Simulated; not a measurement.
# Cd2SeS: one candidate of a structure search, part 2 of 2

Where does this trial cell of Cd2SeS go when cell and atoms are let free?

DFT PBE, scalar-relativistic, plane waves, PAW.

### 4 Final relaxation

The end of the coarse run is made exact in the group found at a tolerance of 0.06 Å and reduced to its primitive cell.

The input, input.yaml:

```yaml
crystal:
  lattice:
    - [4.270496107, 0.0, 0.0]
    - [0.0, 4.270496107, 0.0]
    - [0.0, 0.0, 6.0867201998]
  atoms:
    - { symbol: Cd, position: [0.5, 0.0, 0.2612095865] }
    - { symbol: Cd, position: [0.0, 0.5, 0.7387904135] }
    - { symbol: Se, position: [0.0, 0.0, 0.0] }
    - { symbol: S, position: [0.5, 0.5, 0.5] }
basis:
  ecutwfc: 420
kpoints:
  mp_grid: { grid: [6, 6, 6] }
hamiltonian:
  xc: pbe
scf:
  occupations: { method: gaussian, width: 0.02 }
output:
  forces: true
  stress: true
  eigenvalues: true
  write_density: true
  write_potential: true
  elf: true
  volumetric_format: npy
relax:
  adjacent_minimum: "off"
  f_tol: 0.01
  max_steps: 80
  cell: { stress_tol: 0.05 }
```

Command:

```sh
> dft run input.yaml --threads 1 --pin off --max-ram 2560MiB --backend cpu --events-out ev --progress --plain --runs-dir out
```

Standard output:

```text
Warning: RAYON_NUM_THREADS=1 ignored (pool sized by the plan → 1); use --threads N
Engine: dft, aarch64-unknown-linux-gnu
Pseudopotentials: kind: paw
Pseudopotential: Cd, paw, valence charge 20, recommended cutoff 420 eV (normal), Cd.paw
Pseudopotential: Se, paw, valence charge 16, recommended cutoff 420 eV (normal), Se.paw
Pseudopotential: S, paw, valence charge 6, recommended cutoff 420 eV (normal), S.paw
Functional definition: PBE
  parameter kappa = 0.804
  parameter beta = 0.06672455060314922
  exchange = pbe_x(kappa = kappa, mu = beta*pi^2/3)
  correlation = pbe_c(beta = beta)
Crystal: 4 atoms, lattice volume = 111.004 Å³
Basis set: ecut = 420 eV, 2165 PW (Γ), exchange–correlation on 60×60×90 points (8 copies of the dense FFT grid, shifted against one another)
Bands: 38, of which v1, the nominal top of the filled ones, is band 31 counted from 1 (30 counted from 0)
Symmetry: 8 space group operations
Space group: P-4m2 (ITA 115), of the structure as read, at distance tolerance 4.8e-5 Å
k-points: 40 of 216 (time reversal used)
Non-local potential: Cd, projectors of the file, l = 0: 3, l = 1: 2, l = 2: 2, l = 3: 1
Non-local potential: Se, projectors of the file, l = 0: 2, l = 1: 2, l = 2: 3, l = 3: 1
Non-local potential: S, projectors of the file, l = 0: 2, l = 1: 2, l = 2: 2
PAW form: soft (Blöchl's): semilocal exchange-correlation on the pseudo side does not see the compensation charge
PAW one-centre angular grid: Cd, 590 points (default); XC on 64 Gauss nodes
PAW one-centre angular grid: Se, 590 points (default); XC on 64 Gauss nodes
PAW one-centre angular grid: S, 110 points (default); XC on 64 Gauss nodes
Initial density: superposition of atomic densities (neutral atoms: chi_scale 0, normalization atom), corrected by the library's trained network
Initial wavefunctions: pseudopotential atomic-orbital guess
Functional: x = pbe(κ = 0.804, μ = 0.2195149727645171), c = pbe(β = 0.06672455060314922)
SCF iter   1: F=—  HF=-22882.596986 eV  |F-HF|=—  |Δ(HF+E_count)|=         —  Δρ=8.22e-4  dr2=1.46e-3  ethr=1.77e-3  ⟨swp⟩=6.9  Hψ=6013  notcnv=0
preconditioner: auto → Resta (q_TF=auto, 2.476 Å⁻¹)  ε∞=4.3  [insulator: Δε(μ)=0.698 eV  Ē_g=11.728 eV  σ=0.020 eV  W_gap=1.00  n_scr=28 (ndim 8)  ℏωp=21.1 eV  f_vac=0.184  D(μ)=0.00/eV (n_scr^D=0)  ε∞_Penn≈4.3]
SCF iter   2: F=—  HF=-22882.598089 eV  |F-HF|=—  |Δ(HF+E_count)|=   1.10e-3  Δρ=4.48e-4  dr2=3.96e-4  ethr=2.35e-6  ⟨swp⟩=2.0  Hψ=2677  notcnv=0  defer=54
SCF iter   3: F=—  HF=-22882.598138 eV  |F-HF|=—  |Δ(HF+E_count)|=   4.87e-5  Δρ=1.81e-4  dr2=3.57e-5  ethr=6.39e-7  ⟨swp⟩=2.0  Hψ=2407  notcnv=0  defer=54
SCF iter   4: F=—  HF=-22882.598250 eV  |F-HF|=—  |Δ(HF+E_count)|=   1.11e-4  Δρ=8.66e-5  dr2=1.00e-5  ethr=5.77e-8  ⟨swp⟩=2.0  Hψ=2146  notcnv=0  defer=54
SCF iter   5: F=—  HF=-22882.598266 eV  |F-HF|=—  |Δ(HF+E_count)|=   1.68e-5  Δρ=3.27e-5  dr2=1.94e-6  ethr=1.61e-8  ⟨swp⟩=2.0  Hψ=2143  notcnv=0  defer=54
SCF iter   6: F=—  HF=-22882.598268 eV  |F-HF|=—  |Δ(HF+E_count)|=   1.16e-6  Δρ=1.02e-5  dr2=1.22e-7  ethr=3.13e-9  ⟨swp⟩=2.0  Hψ=2346  notcnv=0  defer=54
SCF iter   7: F=-22882.598268 eV  HF=-22882.598268 eV  |F-HF|=6.58e-9  |Δ(HF+E_count)|=   1.88e-7  Δρ=5.34e-6  dr2=2.92e-8  ethr=1.61e-10  ⟨swp⟩=11.8  Hψ=10194  notcnv=0
SCF 1 converged in 7 iterations: F = -22882.598268 eV  dr2 = 2.92e-8
  Residual-converged pass: ⟨swp⟩=1.0  Hψ=1680  notcnv=0  max |occ|·‖R‖ = 7.0e-9 eV (tolerance 1.0e-8 eV)  dr2=2.92e-8  dr2_onsite=9.71e-9  max |Δocc| = 7.1e-148
relax step   1: F+E_penalty+E_count = -22882.59826771 eV  Δ(F+E_penalty+E_count) = +0.000e0 eV  max|allowed force component| = 3.506e-2 eV/Å  Δτ_max = 0.0000 Å  P = +0.136 GPa  Ω = 111.004 Å³  (7 SCF iters, dr2 threshold 1.00e-7 eV, accepted)
Crystal: 4 atoms, lattice volume = 111.441 Å³
Basis set: ecut = 420 eV, 2173 PW (Γ), exchange–correlation on 60×60×90 points (8 copies of the dense FFT grid, shifted against one another)
Initial density: handed on by an earlier stage of this run
Initial wavefunctions: those handed on with the density
iter 1 solved again at ethr=5.03e-7 eV; its pass at ethr=3.10e-3 eV (dr2=3.12e-4 eV) is discarded
SCF iter   1: F=—  HF=-22882.598569 eV  |F-HF|=—  |Δ(HF+E_count)|=         —  Δρ=5.62e-4  dr2=2.66e-4  ethr=5.03e-7  ⟨swp⟩=2.4  Hψ=7117  notcnv=0
preconditioner: auto → Resta (q_TF=auto, 2.474 Å⁻¹)  ε∞=4.3  [insulator: Δε(μ)=0.701 eV  Ē_g=11.704 eV  σ=0.020 eV  W_gap=1.00  n_scr=28 (ndim 8)  ℏωp=21.1 eV  f_vac=0.184  D(μ)=0.00/eV (n_scr^D=0)  ε∞_Penn≈4.3]
SCF iter   2: F=—  HF=-22882.598505 eV  |F-HF|=—  |Δ(HF+E_count)|=   6.43e-5  Δρ=2.73e-4  dr2=5.36e-5  ethr=4.29e-7  ⟨swp⟩=2.2  Hψ=2032  notcnv=0
SCF iter   3: F=—  HF=-22882.598578 eV  |F-HF|=—  |Δ(HF+E_count)|=   7.39e-5  Δρ=6.75e-5  dr2=7.78e-6  ethr=8.65e-8  ⟨swp⟩=2.3  Hψ=2245  notcnv=0
SCF iter   4: F=—  HF=-22882.598579 eV  |F-HF|=—  |Δ(HF+E_count)|=   9.16e-7  Δρ=2.26e-5  dr2=1.16e-6  ethr=1.25e-8  ⟨swp⟩=2.0  Hψ=2439  notcnv=0
SCF iter   5: F=—  HF=-22882.598579 eV  |F-HF|=—  |Δ(HF+E_count)|=   4.50e-8  Δρ=1.05e-5  dr2=1.24e-7  ethr=1.87e-9  ⟨swp⟩=2.0  Hψ=2440  notcnv=0
SCF iter   6: F=-22882.598580 eV  HF=-22882.598580 eV  |F-HF|=2.55e-8  |Δ(HF+E_count)|=   1.77e-7  Δρ=3.33e-6  dr2=1.75e-8  ethr=1.40e-10  ⟨swp⟩=8.6  Hψ=8693  notcnv=0
SCF 2 converged in 6 iterations: F = -22882.598580 eV  dr2 = 1.75e-8
relax step   2: F+E_penalty+E_count = -22882.59857956 eV  Δ(F+E_penalty+E_count) = -3.118e-4 eV  max|allowed force component| = 2.203e-2 eV/Å  Δτ_max = 0.0074 Å  P = -0.062 GPa  Ω = 111.441 Å³  energy of the carried Pulay correction = -9.237e-5 eV  (6 SCF iters, dr2 threshold 8.71e-8 eV, accepted)
Crystal: 4 atoms, lattice volume = 111.338 Å³
iter 1 solved again at ethr=5.76e-8 eV; its pass at ethr=3.10e-3 eV (dr2=3.57e-5 eV) is discarded
SCF iter   1: F=—  HF=-22882.598696 eV  |F-HF|=—  |Δ(HF+E_count)|=         —  Δρ=1.75e-4  dr2=2.60e-5  ethr=5.76e-8  ⟨swp⟩=3.0  Hψ=7103  notcnv=0
preconditioner: auto → Resta (q_TF=auto, 2.475 Å⁻¹)  ε∞=4.3  [insulator: Δε(μ)=0.705 eV  Ē_g=11.709 eV  σ=0.020 eV  W_gap=1.00  n_scr=28 (ndim 8)  ℏωp=21.1 eV  f_vac=0.183  D(μ)=0.00/eV (n_scr^D=0)  ε∞_Penn≈4.3]
SCF iter   2: F=—  HF=-22882.598752 eV  |F-HF|=—  |Δ(HF+E_count)|=   5.59e-5  Δρ=8.71e-5  dr2=5.89e-6  ethr=4.19e-8  ⟨swp⟩=2.4  Hψ=2094  notcnv=0
SCF iter   3: F=—  HF=-22882.598752 eV  |F-HF|=—  |Δ(HF+E_count)|=   5.98e-7  Δρ=2.11e-5  dr2=8.27e-7  ethr=9.49e-9  ⟨swp⟩=2.2  Hψ=2208  notcnv=0
SCF iter   4: F=—  HF=-22882.598752 eV  |F-HF|=—  |Δ(HF+E_count)|=   8.57e-8  Δρ=7.36e-6  dr2=1.11e-7  ethr=1.33e-9  ⟨swp⟩=2.0  Hψ=2440  notcnv=0
SCF iter   5: F=-22882.598752 eV  HF=-22882.598752 eV  |F-HF|=1.66e-8  |Δ(HF+E_count)|=   1.66e-8  Δρ=3.45e-6  dr2=1.15e-8  ethr=6.44e-11  ⟨swp⟩=7.1  Hψ=8697  notcnv=0
SCF 3 converged in 5 iterations: F = -22882.598752 eV  dr2 = 1.15e-8
relax step   3: F+E_penalty+E_count = -22882.59875181 eV  Δ(F+E_penalty+E_count) = -1.722e-4 eV  max|allowed force component| = 3.536e-3 eV/Å  Δτ_max = 0.0022 Å  P = -0.015 GPa  Ω = 111.338 Å³  energy of the carried Pulay correction = -7.080e-5 eV  (5 SCF iters, dr2 threshold 3.99e-8 eV, accepted)
Crystal: 4 atoms, lattice volume = 111.302 Å³
iter 1 solved again at ethr=2.89e-8 eV; its pass at ethr=3.10e-3 eV (dr2=1.79e-5 eV) is discarded
SCF iter   1: F=—  HF=-22882.598737 eV  |F-HF|=—  |Δ(HF+E_count)|=         —  Δρ=8.44e-5  dr2=6.78e-6  ethr=2.89e-8  ⟨swp⟩=3.0  Hψ=7365  notcnv=0
preconditioner: auto → Resta (q_TF=auto, 2.475 Å⁻¹)  ε∞=4.3  [insulator: Δε(μ)=0.709 eV  Ē_g=11.710 eV  σ=0.020 eV  W_gap=1.00  n_scr=28 (ndim 8)  ℏωp=21.1 eV  f_vac=0.183  D(μ)=0.00/eV (n_scr^D=0)  ε∞_Penn≈4.3]
SCF iter   2: F=—  HF=-22882.598790 eV  |F-HF|=—  |Δ(HF+E_count)|=   5.31e-5  Δρ=4.96e-5  dr2=2.65e-6  ethr=1.09e-8  ⟨swp⟩=1.1  Hψ=1524  notcnv=0
SCF iter   3: F=—  HF=-22882.598795 eV  |F-HF|=—  |Δ(HF+E_count)|=   4.21e-6  Δρ=9.35e-6  dr2=1.78e-7  ethr=4.27e-9  ⟨swp⟩=2.0  Hψ=2239  notcnv=0
SCF iter   4: F=—  HF=-22882.598795 eV  |F-HF|=—  |Δ(HF+E_count)|=   5.83e-8  Δρ=4.02e-6  dr2=1.84e-8  ethr=2.87e-10  ⟨swp⟩=2.0  Hψ=2443  notcnv=0
SCF iter   5: F=-22882.598795 eV  HF=-22882.598795 eV  |F-HF|=4.54e-9  |Δ(HF+E_count)|=   1.41e-8  Δρ=1.60e-6  dr2=2.35e-9  ethr=1.02e-11  ⟨swp⟩=7.0  Hψ=7857  notcnv=0
SCF 4 converged in 5 iterations: F = -22882.598795 eV  dr2 = 2.35e-9
relax step   4: F+E_penalty+E_count = -22882.59879469 eV  Δ(F+E_penalty+E_count) = -4.288e-5 eV  max|allowed force component| = 1.299e-3 eV/Å  Δτ_max = 0.0005 Å  P = +0.001 GPa  Ω = 111.302 Å³  energy of the carried Pulay correction = -6.312e-5 eV  (5 SCF iters, dr2 threshold 6.33e-9 eV, accepted)
Initial wavefunctions: pseudopotential atomic-orbital guess (no wavefunctions were taken with the density)
iter 1 solved again at ethr=1.08e-7 eV; its pass at ethr=3.10e-3 eV (dr2=6.71e-5 eV) is discarded
SCF iter   1: F=—  HF=-22882.597714 eV  |F-HF|=—  |Δ(HF+E_count)|=         —  Δρ=1.59e-4  dr2=6.33e-7  ethr=1.08e-7  ⟨swp⟩=3.0  Hψ=10025  notcnv=0
preconditioner: auto → Resta (q_TF=auto, 2.475 Å⁻¹)  ε∞=4.3  [insulator: Δε(μ)=0.710 eV  Ē_g=11.711 eV  σ=0.020 eV  W_gap=1.00  n_scr=28 (ndim 8)  ℏωp=21.1 eV  f_vac=0.183  D(μ)=0.00/eV (n_scr^D=0)  ε∞_Penn≈4.3]
SCF iter   2: F=—  HF=-22882.598570 eV  |F-HF|=—  |Δ(HF+E_count)|=   8.56e-4  Δρ=8.03e-5  dr2=1.55e-7  ethr=1.02e-9  ⟨swp⟩=2.0  Hψ=2205  notcnv=0
SCF iter   3: F=—  HF=-22882.598854 eV  |F-HF|=—  |Δ(HF+E_count)|=   2.84e-4  Δρ=3.93e-6  dr2=2.48e-9  ethr=2.51e-10  ⟨swp⟩=2.0  Hψ=2225  notcnv=0
SCF iter   4: F=—  HF=-22882.598855 eV  |F-HF|=—  |Δ(HF+E_count)|=   6.05e-7  Δρ=4.97e-7  dr2=2.50e-10  ethr=4.01e-12  ⟨swp⟩=2.0  Hψ=2440  notcnv=0
SCF iter   5: F=—  HF=-22882.598855 eV  |F-HF|=—  |Δ(HF+E_count)|=   4.71e-9  Δρ=1.71e-7  dr2=7.25e-11  ethr=1.00e-12  ⟨swp⟩=6.0  Hψ=6399  notcnv=0
SCF iter   6: F=-22882.598855 eV  HF=-22882.598855 eV  |F-HF|=7.28e-12  |Δ(HF+E_count)|=  1.24e-10  Δρ=8.81e-8  dr2=1.95e-11  ethr=1.00e-12  ⟨swp⟩=5.2  Hψ=5932  notcnv=0
SCF 5 converged in 6 iterations: F = -22882.598855 eV  dr2 = 1.95e-11
relax step   5: F+E_penalty+E_count = -22882.59885473 eV  Δ(F+E_penalty+E_count) = -6.004e-5 eV  max|allowed force component| = 1.303e-3 eV/Å  Δτ_max = 0.0000 Å  P = +0.001 GPa  Ω = 111.302 Å³  stress off target by 3.79e-3 GPa  SCF on the basis re-selected at this cell (its energy is not comparable with the rows above)  (6 SCF iters)
basis re-selected at this cell: Δ(F+E_penalty+E_count) = -6.004e-5 eV, ΔP = -0.000 GPa vs the last step (what re-selecting the basis moved, of the pressure what is left beyond the Pulay correction that the steps carried, after the strain that the cell walked since its last selection, with what the two solves' SCF thresholds leave and, on support functions, any second-order correction that the steps lacked; it is no measure of the basis error at this ecutwfc). This SCF's stress stands 3.79e-3 GPa from its target on what of the cell is left free (relax.cell.stress_tol is 5.00e-2 GPa) and its largest allowed force component is 1.30e-3 eV/Å (relax.f_tol is 1.00e-2 eV/Å): within both
SCF converged after 6 iterations
Free energy (F): -22882.598855 eV
Harris-Foulkes:  -22882.598855 eV  (|F-HF|=7.28e-12)
Internal energy: -22882.598855 eV  (E = F + TS)
E sigma→0 (E₀):  -22882.598855 eV
Fermi energy:    6.900575 eV
--- Per-component energies (eV) ---
  E_band       = -1433.068348
  E_kinetic    = 1233.581517
  E_local      = -10703.998456  (includes V_loc(G=0)·N_el)
  E_nonlocal   = -500.003343
  E_hartree    = 5016.048813
  E_xc         = -553.905454
  E_vxc        = -627.623321  (∫ρ·V_xc dr)
  E_paw        = -10678.748584  (= ΣΔE_a)
  E_vpaw       = -867.122019  (= ΣTr[D̂ρ^β])
  E_aug_tail   = -0.000574  (compensation charges beyond the density's cutoff)
  E_ewald      = -6695.572773
  E_smearing   = -0.000000  (= −TS)
  E_closure    = -0.000000  (closes the sum)
  Σ components = -22882.598855   (vs F -22882.598855, Δ=0.00e0)
--- Forces (eV/Å), atoms counted from 1 ---
  atom   1  Cd    -0.00000000     0.00000000     0.00130279
  atom   2  Cd    -0.00000000     0.00000000    -0.00130279
  atom   3  Se     0.00000000    -0.00000000     0.00000000
  atom   4  S      0.00000000    -0.00000000     0.00000000
  max |Σ_I F_I| component: 2.78e-17 eV/Å
--- Stress (GPa, compression-positive) ---
        0.003279       0.000000      -0.000000
        0.000000       0.003279       0.000000
       -0.000000       0.000000      -0.003793
  P = ⅓ Tr σ = 0.0009 GPa (0.009 kbar)
--- Band table (eV; the first three rows and the last of 40) ---
  k-point 0: bands = ["-94.8741", "-94.8740", "-55.9551", "-55.9551", "-55.9447", "-55.9444", "-55.9326", "-55.9326", "-39.8827", "-39.8819", "-39.8819", "-39.8703", "-39.8675", "-5.6812", "-5.2096", "-1.1574", "-1.1574", "-1.1550", "-0.9715", "-0.8952", "-0.8952", "-0.7937", "-0.7931", "-0.7292", "-0.4306", "2.7246", "4.7835", "4.7835", "6.4989", "6.5454", "6.5454", "7.2553", "9.9537", "10.4859", "12.7498", "12.7498", "12.7559", "15.4396"]
  k-point 1: bands = ["-94.8741", "-94.8740", "-55.9551", "-55.9551", "-55.9447", "-55.9444", "-55.9326", "-55.9326", "-39.8827", "-39.8819", "-39.8819", "-39.8703", "-39.8675", "-5.6502", "-5.2397", "-1.1425", "-1.1425", "-1.1367", "-0.9659", "-0.9148", "-0.9148", "-0.7995", "-0.7894", "-0.7330", "-0.5132", "2.9267", "4.8740", "4.8740", "5.8312", "6.4121", "6.4121", "7.9791", "10.0477", "10.5121", "12.4120", "12.9484", "12.9484", "15.1015"]
  k-point 2: bands = ["-94.8741", "-94.8740", "-55.9551", "-55.9551", "-55.9446", "-55.9444", "-55.9326", "-55.9326", "-39.8827", "-39.8819", "-39.8819", "-39.8703", "-39.8675", "-5.5667", "-5.3217", "-1.1011", "-1.1011", "-1.0800", "-0.9654", "-0.9654", "-0.9587", "-0.8142", "-0.7795", "-0.7429", "-0.6791", "3.4484", "4.9627", "5.1160", "5.1160", "6.0887", "6.0887", "8.9685", "10.1813", "10.6141", "11.7269", "13.4891", "13.4891", "14.5901"]
  k-point 39: bands = ["-94.8740", "-94.8740", "-55.9552", "-55.9552", "-55.9445", "-55.9445", "-55.9329", "-55.9327", "-39.8826", "-39.8820", "-39.8820", "-39.8702", "-39.8675", "-5.2411", "-5.1811", "-0.9989", "-0.9748", "-0.9748", "-0.9336", "-0.8233", "-0.8233", "-0.7843", "-0.7843", "-0.3328", "-0.2917", "2.7985", "2.7985", "4.4076", "4.4927", "4.4927", "4.5657", "11.4784", "11.4784", "11.7928", "11.8759", "13.1858", "13.3298", "14.3586"]
--- Relaxed structure (4 steps of the walk, 4 accepted, 1 SCFs on fresh bases) ---
  F+E_penalty+E_count = -22882.59885473 eV   max|allowed force component| = 1.303e-3 eV/Å   (the final SCF, on the basis selected at the relaxed cell)
  cell:  # Å, volume = 111.3022 Å³
    - [4.285789443077318, 0.0, -3.5938348110348135e-33]
    - [0.0, 4.285789443077318, 0.0]
    - [-5.1222776911596e-33, 0.0, 6.059571241197019]
  atoms:
    - { symbol: Cd, position: [0.49999999999999994, 0.0, 0.26197997401008555] }
    - { symbol: Cd, position: [-1.3304059279270866e-33, 0.49999999999999994, 0.7380200259899145] }
    - { symbol: Se, position: [-1.3304059279270866e-33, 0.0, 1.3177747429038154e-82] }
    - { symbol: S, position: [0.49999999999999994, 0.49999999999999994, 0.5] }
```

It took 2.5 min on 1 thread of Arm Neoverse N1, shared host; peak memory 0.42 GiB.

The steps of the relaxation:

| step | energy from step 1 (eV/cell) | largest force component (eV/Å) | pressure (GPa) | volume (Å³) |
| --- | --- | --- | --- | --- |
| 1 | 0.0000 | 0.0351 | 0.14 | 111.00 |
| 2 | -0.0003 | 0.0220 | -0.06 | 111.44 |
| 3 | -0.0005 | 0.0035 | -0.02 | 111.34 |
| 4 | -0.0005 | 0.0013 | 0.00 | 111.30 |
| 5 | -0.0006 | 0.0013 | 0.00 | 111.30 |

Step 1 is the start. Step 5 repeats the geometry before it on a plane-wave basis chosen anew for that cell, so its energy need not be comparable with the rows above.

|  | before | after | change |
| --- | --- | --- | --- |
| a (Å) | 4.270 | 4.286 | +0.4 % |
| b (Å) | 4.270 | 4.286 | +0.4 % |
| c (Å) | 6.087 | 6.060 | -0.4 % |
| volume (Å³/atom) | 27.75 | 27.83 | +0.3 % |
| shortest distance (Å) | 2.583 | 2.583 | 0.0 % |
| space group (0.01 Å) | P-4m2 | P-4m2 | same |

The run keeps the 8 symmetry operations of the start, so it could not have lowered the symmetry.

Density in a lattice plane of the grid's cell (edges 4.29 and 6.06 Å, at 0.000 of the third edge), which holds Cd and Se.

Ten even steps from ' ' (0.01 e/Å³) to '@' (45.31 e/Å³):
```
==::                          ::
                                
                                
                                
                                
                                
                                
                                
                                
                                
                                
                                
              ......            
            ..--==--..          
            ..==++==..          
            ..::--::..          
                                
                                
==::                          ::
@@++..                      ..++
```
Columns run along the first of these edges and rows up along the second, over one cell in 16 and 20 even steps from the bottom left corner. Atoms in the plane (fractional): Cd at (0.50, 0.26), Se at (1.00, 1.00).

ELF in the same plane.

Ten even steps from '0' (0.01) to '9' (0.90):
```
3478863101368874
7788752000257887
8887631000136788
7775310000013577
5542100000001245
2210000000000012
0000000000000000
0000000000000000
0000000000000000
0000001111100000
0000111111111000
0001122333221100
0011234565432110
2211235797532112
5432236898632234
7763135676531367
8886313454313688
7888621222126888
3478852111258874
0268863111368862
```
Columns run along the first of these edges and rows up along the second, over one cell in 16 and 20 even steps from the bottom left corner. Atoms in the plane (fractional): Cd at (0.50, 0.26), Se at (1.00, 1.00).

Both are smooth fields of the valence electrons: close to the nuclei they are not physical.

Outside the cores ELF peaks at 0.89 in the shell around S, 0.8 Å from S; 0.82 in the shell around Se, 0.9 Å from Se.

### 5 Results

This closing draws on all 2 parts. Changes of volume or cell count from the first structure of part 1.

```
                              quantity                                                                      value
symmetry at the end (tolerance 0.02 Å)                                                space group P-4m2 (No. 115)
                     conventional cell  a = 4.286 Å, b = 4.286 Å, c = 6.060 Å, α = 90.00°, β = 90.00°, γ = 90.00°
                                volume                                                              27.83 Å³/atom
              energy over the elements                                                              -0.64 eV/atom
                       gap on the mesh                                                                    0.71 eV
```

What this shows: The space group P-4m2 (No. 115) is kept, and the volume per atom grows by 10.2 % from the first guess. It lies below the elements, which doesn't yet make it stable: competing phases were not computed in this session. No finished test with a distortion of lower symmetry is shown, so the end may be a saddle point.
